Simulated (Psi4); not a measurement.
# C4F6 (SMILES FC1=C(F)C(F)(F)C1(F)F) at HSE06/def2-SVP

What is the vertical ionisation energy of C4F6 at HSE06/def2-SVP? 

The calculation is run with Psi4 1.11.

## (1) Starting point

C4F6 has 10 atoms, charge 0, and is taken as a singlet. As SMILES, `FC1=C(F)C(F)(F)C1(F)F`. Geometry: relaxed at PBE0-D4/def2-TZVP.

Bond lengths: F1–C2 1.301 Å, C2–C3 1.334 Å, C3–F4 1.301 Å, C3–C5 1.496 Å, C5–F6 1.340 Å, C5–F7 1.340 Å, C2–C8 1.496 Å, C5–C8 1.568 Å, C8–F9 1.340 Å, C8–F10 1.340 Å. Some angles: F1–C2–C3 135.0°, F1–C2–C8 130.6°, C3–C2–C8 94.5°, C2–C3–F4 135.0°, C2–C3–C5 94.5°, F4–C3–C5 130.6°, C3–C5–F6 116.5°, C3–C5–F7 116.5°, C3–C5–C8 85.5°, F6–C5–F7 107.6°.

## (2) A single-point energy at HSE06/def2-SVP

input.json

```json
{
  "schema_name": "qcschema_input",
  "schema_version": 1,
  "molecule": {
    "schema_name": "qcschema_molecule",
    "schema_version": 2,
    "symbols": ["F", "C", "C", "F", "C", "F", "F", "C", "F", "F"],
    "geometry": [-0.13628705, -4.37704034, 1.44305156, -0.16542662, -2.09721805, 0.52351083, -1.14579764, -1.01765531, -1.53339937, -2.46786894, -1.80952615, -3.44886356, -0.18375697, 1.56633729, -0.90618037, -1.93069539, 3.34194286, -0.44748715, 1.51512571, 2.55768762, -2.50180842, 0.96842795, 0.29778304, 1.51055258, 0.05028561, 1.16108553, 3.70754817, 3.49595554, 0.37660352, 1.65305682],
    "molecular_charge": 0,
    "molecular_multiplicity": 1,
    "fix_symmetry": "c1"
  },
  "driver": "energy",
  "model": {
    "method": "hse06",
    "basis": "def2-SVP"
  },
  "keywords": {
    "puream": true,
    "e_convergence": 1e-09,
    "d_convergence": 1e-08,
    "scf_type": "pk",
    "dft_radial_points": 99,
    "dft_spherical_points": 590
  }
}
```

Command:

```bash
psi4 --qcschema input.json -n 1 --memory 2200MB
```

stdout (excerpt; [...] marks lines left out):

```text
[...]
  Running in c1 symmetry.
[...]
  Nuclear repulsion =  597.085670754075636
[...]
  Multiplicity = 1
[...]
  Nalpha       = 39
  Nbeta        = 39
[...]
    Number of basis functions: 140
[...]
   @RKS iter   1:  -750.05831182278234    2.87553e-01   3.72364e-03 DIIS/ADIIS
[...]
   @RKS iter  10:  -750.16100068847516   -2.56932e-11   4.78334e-09 DIIS
[...]
    Orbital Energies [Eh]
    ---------------------
    Doubly Occupied:
       1A    -24.835381     2A    -24.835195     3A    -24.800900
       4A    -24.800886     5A    -24.800771     6A    -24.800755
       7A    -10.422431     8A    -10.422423     9A    -10.359809
      10A    -10.359020    11A     -1.306912    12A     -1.295558
      13A     -1.294312    14A     -1.284403    15A     -1.233436
      16A     -1.223281    17A     -0.950788    18A     -0.724031
      19A     -0.714657    20A     -0.644476    21A     -0.639652
      22A     -0.614930    23A     -0.609190    24A     -0.580333
      25A     -0.571414    26A     -0.571376    27A     -0.538735
      28A     -0.514736    29A     -0.497863    30A     -0.493434
      31A     -0.483542    32A     -0.465612    33A     -0.448006
      34A     -0.440011    35A     -0.426698    36A     -0.424743
[...]
  @RKS Final Energy:  -750.16100068847516
   => Energetics <=
    Nuclear Repulsion Energy =            597.0856707540756361
    One-Electron Energy =               -2226.9620076700712161
    Two-Electron Energy =                 944.4896139867167904
    DFT Exchange-Correlation Energy =     -64.7742777591963659
    Empirical Dispersion Energy =           0.0000000000000000
    VV10 Nonlocal Energy =                  0.0000000000000000
    Total Energy =                       -750.1610006884751556
[...]
 Multipole Moments:
 ------------------------------------------------------------------------------------
     Multipole            Electronic (a.u.)      Nuclear  (a.u.)        Total (a.u.)
 ------------------------------------------------------------------------------------
 L = 1.  Multiply by 2.5417464519 to convert [e a0] to [Debye]
 Dipole X            :         -0.0043699           -0.1947142           -0.1990842
 Dipole Y            :         -0.0104232           -0.4625295           -0.4729527
 Dipole Z            :         -0.0034043           -0.1499575           -0.1533618
 Magnitude           :                                                    0.5355731
[...]
```

The result, in JSON:

```text
{
 "driver": "energy",
 "model": {
  "method": "hse06",
  "basis": "def2-SVP"
 },
 "success": true,
 "return_result": -750.1610006884752,
 "properties": {
  "calcinfo_nbasis": 140,
  "calcinfo_nmo": 140,
  "calcinfo_nalpha": 39,
  "calcinfo_nbeta": 39,
  "calcinfo_natom": 10,
  "nuclear_repulsion_energy": 597.0856707540756,
  "return_energy": -750.1610006884752,
  "scf_one_electron_energy": -2226.962007670071,
  "scf_two_electron_energy": 944.4896139867168,
  "scf_xc_energy": -64.77427775919637,
  "scf_dipole_moment": [-0.19908419268721178, -0.4729526894653806, -0.15336177994736233],
  "scf_total_energy": -750.1610006884752,
  "scf_iterations": 10
 }
}
```

Run time: 91 s. Hardware: 1 thread of Intel Xeon Platinum 8259CL at 2.50GHz (Skylake/Cascade Lake), shared host; peak memory 1.5 GiB.

## (3) The doublet cation

c4f6.py

```python
import psi4

psi4.set_memory('2200 MB')
psi4.set_num_threads(1)
psi4.core.set_output_file('output.dat', False)

mol = psi4.geometry("""
1 2
F
C 1 1.300958
C 2 1.334268 1 134.97406
F 3 1.300951 2 134.97424 1 -0.00045
C 3 1.49636 4 130.55078 2 -179.99845
F 5 1.340289 3 116.49619 4 64.37957
F 5 1.340293 6 107.59813 3 132.92868
C 2 1.496356 1 130.55089 3 -179.99437
F 8 1.340299 2 116.49488 1 -64.37534
F 8 1.340283 9 107.59815 2 -132.92858
units angstrom
symmetry c1
no_reorient
no_com
""")

options = {'basis': 'def2-SVP', 'reference': 'uks', 'puream': True, 'e_convergence': 1e-09, 'd_convergence': 1e-08, 'scf_type': 'pk', 'dft_radial_points': 99, 'dft_spherical_points': 590, 'maxiter': 100}
psi4.set_options(options)

E = psi4.energy('hse06')
print('E =', round(E, 9))
```

Command:

```bash
python c4f6.py
```

output.dat (excerpt; [...] marks lines left out):

```text
[...]
  Running in c1 symmetry.
[...]
  Nuclear repulsion =  597.085645377718492
[...]
  Multiplicity = 2
[...]
  Nalpha       = 39
  Nbeta        = 38
[...]
    Number of basis functions: 140
[...]
   @UKS iter   1:  -749.67555023499335    6.70314e-01   3.07962e-03 ADIIS/DIIS
[...]
   @UKS iter  14:  -749.74378934041829    8.52651e-12   7.46016e-09 DIIS
[...]
   @S^2 Observed:                7.522931592E-01
[...]
  @UKS Final Energy:  -749.74378934041829
   => Energetics <=
    Nuclear Repulsion Energy =            597.0856453777184925
    One-Electron Energy =               -2208.1566314524793597
    Two-Electron Energy =                 925.7316039825176404
    DFT Exchange-Correlation Energy =     -64.4044072481751044
    Empirical Dispersion Energy =           0.0000000000000000
    VV10 Nonlocal Energy =                  0.0000000000000000
    Total Energy =                       -749.7437893404182887
[...]
 Multipole Moments:
 ------------------------------------------------------------------------------------
     Multipole            Electronic (a.u.)      Nuclear  (a.u.)        Total (a.u.)
 ------------------------------------------------------------------------------------
 L = 1.  Multiply by 2.5417464519 to convert [e a0] to [Debye]
 Dipole X            :          0.0000128            0.0000241            0.0000369
 Dipole Y            :         -0.7842745           -0.3701964           -1.1544709
 Dipole Z            :         -0.7849667           -0.3705253           -1.1554919
 Magnitude           :                                                    1.6333905
[...]
```

The script printed:

```text
E = -749.74378934
```

It took 2.6 min on 1 thread of Intel Xeon Platinum 8259CL at 2.50GHz (Skylake/Cascade Lake), shared host; peak memory 1.5 GiB.

## (4) Results

At HSE06/def2-SVP:

| quantity | value |
| --- | --- |
| singlet C4F6: total energy | -750.16100 Eh |
| singlet C4F6: dipole moment | 1.36 D |
| singlet C4F6: HOMO energy | -8.54 eV |
| singlet C4F6: LUMO energy | -1.21 eV |
| singlet C4F6: HOMO–LUMO gap | 7.32 eV |
| doublet cation: total energy | -749.74379 Eh |
| doublet cation: HOMO energy (highest over α and β) | -15.48 eV |
| doublet cation: LUMO energy (lowest over α and β) | -14.13 eV |
| doublet cation: ⟨S²⟩ | 0.752 |
| vertical ionisation energy (to the doublet cation) | 11.353 eV |

Removing an electron at fixed nuclei costs 11.35 eV (1095 kJ/mol). −ε(HOMO) before ionisation, 8.54 eV, is 2.82 eV below this ionisation energy.
